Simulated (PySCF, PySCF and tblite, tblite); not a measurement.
# C₅H₈OS: a path driven as ring inversion, and NMR exchange

How fast is ring inversion in C₅H₈OS (`O=C1CCCSC1`), and when do the exchanging lines merge?

Programs: PySCF 2.14.0 with density-fitted response routines of our own, and tblite 0.8.0. All values are computed, except where a source is named. Atoms count from 0 throughout.

### Step 1. The molecule as given

15 atoms, charge 0, multiplicity 1; geometry from: force field or distance geometry start.

Bonds of the start (Å): C1–C2 1.53, C1–C6 1.51, C2–C3 1.52, C2–H7 1.09, C2–H8 1.09, C3–C4 1.52, C3–H10 1.10, C3–H9 1.09, C4–H11 1.09, C4–H12 1.10, C4–S5 1.82, C6–H13 1.09, C6–H14 1.10, O0–C1 1.22, S5–C6 1.81.

### Step 2. GFN2-xTB relaxation, start minimum

What the job is given:

```
{"job": {"xc": "GFN2-xTB", "basis": "xTB", "kind": "relax"}, "charge": 0, "multiplicity": 1}
O     -2.315000    -1.005400    -0.740500
C     -1.369900    -0.414500    -0.241200
C     -0.155100    -1.192800     0.275200
C      1.134700    -0.632700    -0.306600
C      1.362400     0.821700     0.064400
S      0.068500     1.881900    -0.663000
C     -1.389300     1.071100     0.029900
H     -0.269600    -2.234500    -0.016400
H     -0.159400    -1.151800     1.367800
H      1.144400    -0.767900    -1.383900
H      1.966800    -1.234900     0.093800
H      2.326900     1.150400    -0.333700
H      1.377200     0.967900     1.152600
H     -2.276700     1.499200    -0.434400
H     -1.450400     1.250200     1.114200
```

Started as:

```console
OMP_NUM_THREADS=1 python ens_run.py task.json out
```

One launch serves the whole session.

The log of the run:

```text
step      E/eV     max force
  0    -600.97916    1.536
  1    -601.00561    1.674
  2    -601.02753    0.297
  3    -601.03327    0.264
  4    -601.03910    0.186
  5    -601.04129    0.159
  6    -601.04376    0.162
  7    -601.04491    0.118
  8    -601.04583    0.087
  9    -601.04657    0.075
 10    -601.04743    0.099
 11    -601.04831    0.093
 12    -601.04918    0.076
 13    -601.05009    0.082
 14    -601.05125    0.118
 15    -601.05284    0.159
 16    -601.05456    0.139
 17    -601.05575    0.086
 18    -601.05640    0.071
 19    -601.05682    0.059
 20    -601.05724    0.067
 21    -601.05764    0.060
 22    -601.05794    0.044
 23    -601.05817    0.034
 24    -601.05842    0.046
 25    -601.05874    0.048
 26    -601.05911    0.049
 27    -601.05947    0.054
 28    -601.05989    0.053
 29    -601.06043    0.079
 30    -601.06108    0.083
 31    -601.06164    0.053
 32    -601.06198    0.045
 33    -601.06221    0.044
 34    -601.06247    0.043
 35    -601.06283    0.047
 36    -601.06320    0.065
 37    -601.06346    0.040
 38    -601.06361    0.064
 39    -601.06372    0.030
 40    -601.06382    0.033
 41    -601.06395    0.030
 42    -601.06402    0.020
 43    -601.06410    0.020
 44    -601.06417    0.023
 45    -601.06422    0.023
 46    -601.06425    0.017
 47    -601.06426    0.011
 48    -601.06427    0.011
 49    -601.06428    0.011
 50    -601.06429    0.010
 51    -601.06429    0.006
 52    -601.06430    0.003
 53    -601.06430    0.003
```

Run time: 0.32 s. Hardware: 1 thread of Arm Neoverse V1, shared host.

Relaxing gained 0.085 eV and moved the atoms by 0.11 Å on average (rms).

### Step 3. Relaxed scan, ring torsion 3 driven

What the job is given:

```
{"job": {"xc": "GFN2-xTB", "basis": "xTB", "coordinate": [["t", [3, 4, 5, 6], 1.0]], "kind": "drive"}, "charge": 0, "multiplicity": 1}
O     -2.182874    -0.932160    -0.995952
C     -1.362543    -0.429905    -0.273436
C     -0.185536    -1.188333     0.300462
C      1.131313    -0.658563    -0.281789
C      1.330985     0.812833     0.036811
S      0.031068     1.828554    -0.733028
C     -1.389417     1.032425     0.094747
H     -0.297036    -2.246319     0.059645
H     -0.178319    -1.069461     1.386712
H      1.125659    -0.795233    -1.365224
H      1.964701    -1.234954     0.128426
H      2.269900     1.180368    -0.374513
H      1.314065     0.998178     1.112455
H     -2.286107     1.517561    -0.286025
H     -1.290273     1.192999     1.168800
```

The log of the run:

```text
point  coordinate     E/eV
  0     46.800     -601.02766
  1     33.800     -600.95351
  2     20.400     -600.88169
  3      6.500     -600.96330
  4     -6.600     -600.97787
  5    -19.600     -600.97024
  6    -32.900     -600.96612
  7    -46.100     -600.95224
  8    -59.700     -600.97519
```

Wall time 2.6 s (1 thread of Arm Neoverse V1, shared host).

The highest point is number 2, 3.4 kcal/mol above the first.

### Step 4. Relaxed scan, ring torsion 0 driven

What the job is given:

```
{"job": {"xc": "GFN2-xTB", "basis": "xTB", "coordinate": [["t", [6, 1, 2, 3], 1.0]], "kind": "drive"}, "charge": 0, "multiplicity": 1}
O     -1.988674    -0.680811    -1.244157
C     -1.272257    -0.327744    -0.344124
C     -0.228958    -1.199491     0.305506
C      1.182926    -0.743137    -0.105946
C      1.290802     0.777294    -0.183327
S      0.197886     1.578536     1.031827
C     -1.350891     1.071179     0.226887
H     -0.384614    -2.239453     0.020384
H     -0.331415    -1.098502     1.388084
H      1.432358    -1.160401    -1.083383
H      1.896537    -1.133584     0.621126
H      0.988449     1.148757    -1.163573
H      2.300814     1.120588     0.030554
H     -1.616228     1.787500    -0.553373
H     -2.126926     1.095547     0.994137
```

The log of the run:

```text
point  coordinate     E/eV
  0    -58.600     -600.96712
  1    -45.000     -600.91989
  2    -31.400     -600.86979
  3    -17.400     -600.95217
  4     -3.800     -600.98676
  5      9.800     -600.97598
  6     23.500     -600.97515
  7     37.100     -600.96919
  8     50.600     -600.95535
  9     64.600     -600.97827
```

Wall time 2.6 s (1 thread of Arm Neoverse V1, shared host).

The highest point is number 2, 2.2 kcal/mol above the first.

### Step 5. Relaxed scan, ring torsion 3 driven

What the job is given:

```
{"job": {"xc": "GFN2-xTB", "basis": "xTB", "coordinate": [["t", [3, 4, 5, 6], 1.0]], "kind": "drive"}, "charge": 0, "multiplicity": 1}
O     -1.878808    -0.498825     1.469259
C     -1.246849    -0.208738     0.487174
C     -0.376426    -1.170243    -0.279810
C      1.111420    -0.850319    -0.045429
C      1.369901     0.652880     0.009685
S      0.216986     1.560126    -1.067650
C     -1.262811     1.194969    -0.077379
H     -0.599974    -1.053168    -1.342357
H     -0.592589    -2.192979     0.027520
H      1.691769    -1.301284    -0.851736
H      1.437261    -1.294848     0.896931
H      2.374175     0.901431    -0.327196
H      1.225144     1.045301     1.017291
H     -2.120497     1.296673    -0.744808
H     -1.363416     1.928147     0.725523
```

The log of the run:

```text
point  coordinate     E/eV
  0     54.400     -600.95015
  1     39.500     -600.95758
  2     25.400     -600.97264
  3     11.500     -600.96904
  4     -2.900     -600.98567
  5    -17.000     -600.99632
  6    -30.900     -600.99248
  7    -44.900     -600.96856
  8    -58.900     -600.92400
```

Run time: 2.6 s. Hardware: 1 thread of Arm Neoverse V1, shared host.

The highest point is number 8, 0.6 kcal/mol above the first.

### Step 6. Relaxed scan, ring torsion 5 driven

What the job is given:

```
{"job": {"xc": "GFN2-xTB", "basis": "xTB", "coordinate": [["t", [5, 6, 1, 2], 1.0]], "kind": "drive"}, "charge": 0, "multiplicity": 1}
O     -2.289954    -0.497180    -1.075955
C     -1.373598    -0.260506    -0.332490
C     -0.224446    -1.221186    -0.119440
C      1.057833    -0.541524     0.356204
C      1.346675     0.682909    -0.493356
S      0.129116     2.012571    -0.173997
C     -1.276534     1.018594     0.453942
H     -0.053877    -1.752885    -1.058673
H     -0.555470    -1.962601     0.613441
H      1.891603    -1.242479     0.273168
H      0.979692    -0.247799     1.404990
H      1.307521     0.438062    -1.555950
H      2.318910     1.114988    -0.261002
H     -2.164719     1.632049     0.314104
H     -1.113242     0.824400     1.514566
```

The log of the run:

```text
point  coordinate     E/eV
  0     54.300     -600.98231
  1     40.800     -600.95169
  2     27.300     -600.92262
  3     13.600     -600.90595
  4     -0.000     -600.90841
  5    -13.700     -600.93024
  6    -27.300     -600.96636
  7    -40.800     -601.00732
  8    -54.100     -601.04437
  9    -67.300     -601.06374
```

Wall time 1.7 s (1 thread of Arm Neoverse V1, shared host).

The highest point is number 3, 1.8 kcal/mol above the first.

### Step 7. Nudged elastic band, leg 1

What the job is given:

```
{"job": {"xc": "GFN2-xTB", "basis": "xTB", "kind": "neb"}, "charge": 0, "multiplicity": 1}
O     -2.182874    -0.932160    -0.995952
C     -1.362543    -0.429905    -0.273436
C     -0.185536    -1.188333     0.300462
C      1.131313    -0.658563    -0.281789
C      1.330985     0.812833     0.036811
S      0.031068     1.828554    -0.733028
C     -1.389417     1.032425     0.094747
H     -0.297036    -2.246319     0.059645
H     -0.178319    -1.069461     1.386712
H      1.125659    -0.795233    -1.365224
H      1.964701    -1.234954     0.128426
H      2.269900     1.180368    -0.374513
H      1.314065     0.998178     1.112455
H     -2.286107     1.517561    -0.286025
H     -1.290273     1.192999     1.168800
```

The log of the run:

```text
image   E - E0 / eV
  0       0.0000
  1       0.0586
  2       0.1696
  3       0.1854
  4       0.1068
  5       0.0826
  6       0.0653
```

Run time: 3.1 s. Hardware: 1 thread of Arm Neoverse V1, shared host.

The highest point is number 3, 4.3 kcal/mol above the first.

### Step 8. Saddle search, leg 1

What the job is given:

```
{"job": {"xc": "GFN2-xTB", "basis": "xTB", "kind": "saddle"}, "charge": 0, "multiplicity": 1}
O     -2.315605    -1.113949    -0.563836
C     -1.386434    -0.499657    -0.106059
C     -0.131979    -1.151228     0.406697
C      1.053213    -0.591963    -0.388266
C      1.473174     0.764926     0.138745
S      0.074073     1.920132     0.432803
C     -1.420550     1.008936    -0.076561
H     -0.218827    -2.230619     0.280448
H     -0.006265    -0.922588     1.467391
H      0.781896    -0.525250    -1.444584
H      1.905526    -1.270108    -0.307070
H      2.155187     1.263922    -0.549334
H      1.961245     0.664002     1.109066
H     -1.746154     1.376620    -1.052065
H     -2.178501     1.306826     0.652625
```

The log of the run:

```text
step      E/eV     max force
  0    -600.87886   0.0482
  1    -600.87383   0.0990
  2    -600.87646   0.0455
  3    -600.87422   0.0495
  4    -600.87271   0.0898
  5    -600.87358   0.0248
  6    -600.87290   0.0215
  7    -600.87249   0.0401
  8    -600.87276   0.0551
  9    -600.87398   0.1134
 10    -600.87333   0.0139
 11    -600.87402   0.0172
 12    -600.87471   0.0286
 13    -600.87541   0.0303
 14    -600.87612   0.0314
 15    -600.87685   0.0314
 16    -600.87790   0.0315
 17    -600.87898   0.0513
 18    -600.88012   0.0542
 19    -600.88132   0.0555
 20    -600.88258   0.0538
 21    -600.88440   0.0559
 22    -600.88627   0.0945
 23    -600.88829   0.0937
 24    -600.89109   0.1530
 25    -600.89409   0.1386
 26    -600.89823   0.1825
 27    -600.90096   0.3182
 28    -600.90012   0.0266
 29    -600.90201   0.0909
 30    -600.90096   0.0225
 31    -600.90203   0.0177
 32    -600.90328   0.0542
 33    -600.90258   0.0095
 34    -600.90327   0.0179
 35    -600.90387   0.0186
 36    -600.90437   0.0086
 37    -600.90488   0.0275
 38    -600.90460   0.0047
 39    -600.90488   0.0090
 40    -600.90508   0.0094
 41    -600.90521   0.0045
 42    -600.90528   0.0137
 43    -600.90528   0.0010
lowest wavenumbers (cm-1): -94.3 61.2 275.4 333.0 372.0 435.9
```

Wall time 7 s (1 thread of Arm Neoverse V1, shared host).

Point group C1; 1 imaginary mode, 94i cm⁻¹, carried by C6, O0, H14, H13. Steps downhill from it reached both ends.

### Step 9. Nudged elastic band, leg 3

What the job is given:

```
{"job": {"xc": "GFN2-xTB", "basis": "xTB", "kind": "neb"}, "charge": 0, "multiplicity": 1}
O     -1.988674    -0.680811    -1.244157
C     -1.272257    -0.327744    -0.344124
C     -0.228958    -1.199491     0.305506
C      1.182926    -0.743137    -0.105946
C      1.290802     0.777294    -0.183327
S      0.197886     1.578536     1.031827
C     -1.350891     1.071179     0.226887
H     -0.384614    -2.239453     0.020384
H     -0.331415    -1.098502     1.388084
H      1.432358    -1.160401    -1.083383
H      1.896537    -1.133584     0.621126
H      0.988449     1.148757    -1.163573
H      2.300814     1.120588     0.030554
H     -1.616228     1.787500    -0.553373
H     -2.126926     1.095547     0.994137
```

The log of the run:

```text
image   E - E0 / eV
  0       0.0000
  1       0.0712
  2       0.1427
  3       0.1055
  4       0.0384
  5       0.0072
  6      -0.0092
```

Run time: 1.9 s. Hardware: 1 thread of Arm Neoverse V1, shared host.

The highest point is number 2, 3.3 kcal/mol above the first.

### Step 10. Saddle search, leg 3

What the job is given:

```
{"job": {"xc": "GFN2-xTB", "basis": "xTB", "kind": "saddle"}, "charge": 0, "multiplicity": 1}
O     -2.469538    -0.809970    -0.389803
C     -1.400149    -0.352004    -0.069675
C     -0.198442    -1.261227     0.066606
C      1.228489    -0.683363     0.033847
C      1.298082     0.813276    -0.209710
S      0.241045     1.674349     0.991276
C     -1.294250     1.131507     0.206258
H     -0.317791    -2.027361    -0.703219
H     -0.357431    -1.774485     1.020617
H      1.804767    -1.188310    -0.745135
H      1.719422    -0.887414     0.987022
H      0.950626     1.087590    -1.206621
H      2.312539     1.180383    -0.067436
H     -1.388067     1.657698    -0.749992
H     -2.129302     1.439332     0.835968
```

The log of the run:

```text
step      E/eV     max force
  0    -600.84713   0.0362
  1    -600.85101   0.0872
  2    -600.84859   0.0268
  3    -600.85105   0.0447
  4    -600.85488   0.0516
  5    -600.85843   0.0782
  6    -600.86204   0.0316
  7    -600.86616   0.0861
  8    -600.86386   0.0161
  9    -600.86631   0.0329
 10    -600.86877   0.0377
 11    -600.87128   0.0220
 12    -600.87471   0.0570
 13    -600.87268   0.0136
 14    -600.87468   0.0220
 15    -600.87675   0.0242
 16    -600.87885   0.0158
 17    -600.88188   0.0311
 18    -600.88502   0.0309
 19    -600.88827   0.1044
 20    -600.88496   0.0236
 21    -600.88646   0.0258
 22    -600.88889   0.0296
 23    -600.89134   0.0218
 24    -600.89457   0.0349
 25    -600.89773   0.0490
 26    -600.89903   0.0383
 27    -600.90165   0.1443
 28    -600.89970   0.0300
 29    -600.90122   0.0493
 30    -600.90274   0.0337
 31    -600.90429   0.0368
 32    -600.90500   0.0756
 33    -600.90474   0.0075
 34    -600.90512   0.0199
 35    -600.90526   0.0305
 36    -600.90528   0.0000
lowest wavenumbers (cm-1): -94.2 61.3 275.3 333.0 372.0 436.0
```

Wall time 7 s (1 thread of Arm Neoverse V1, shared host).

Point group C1; 1 imaginary mode, 94i cm⁻¹, carried by C6, O0, H13, H14. It was not shown to link both ends.

(Continued in part 2 of 3.)
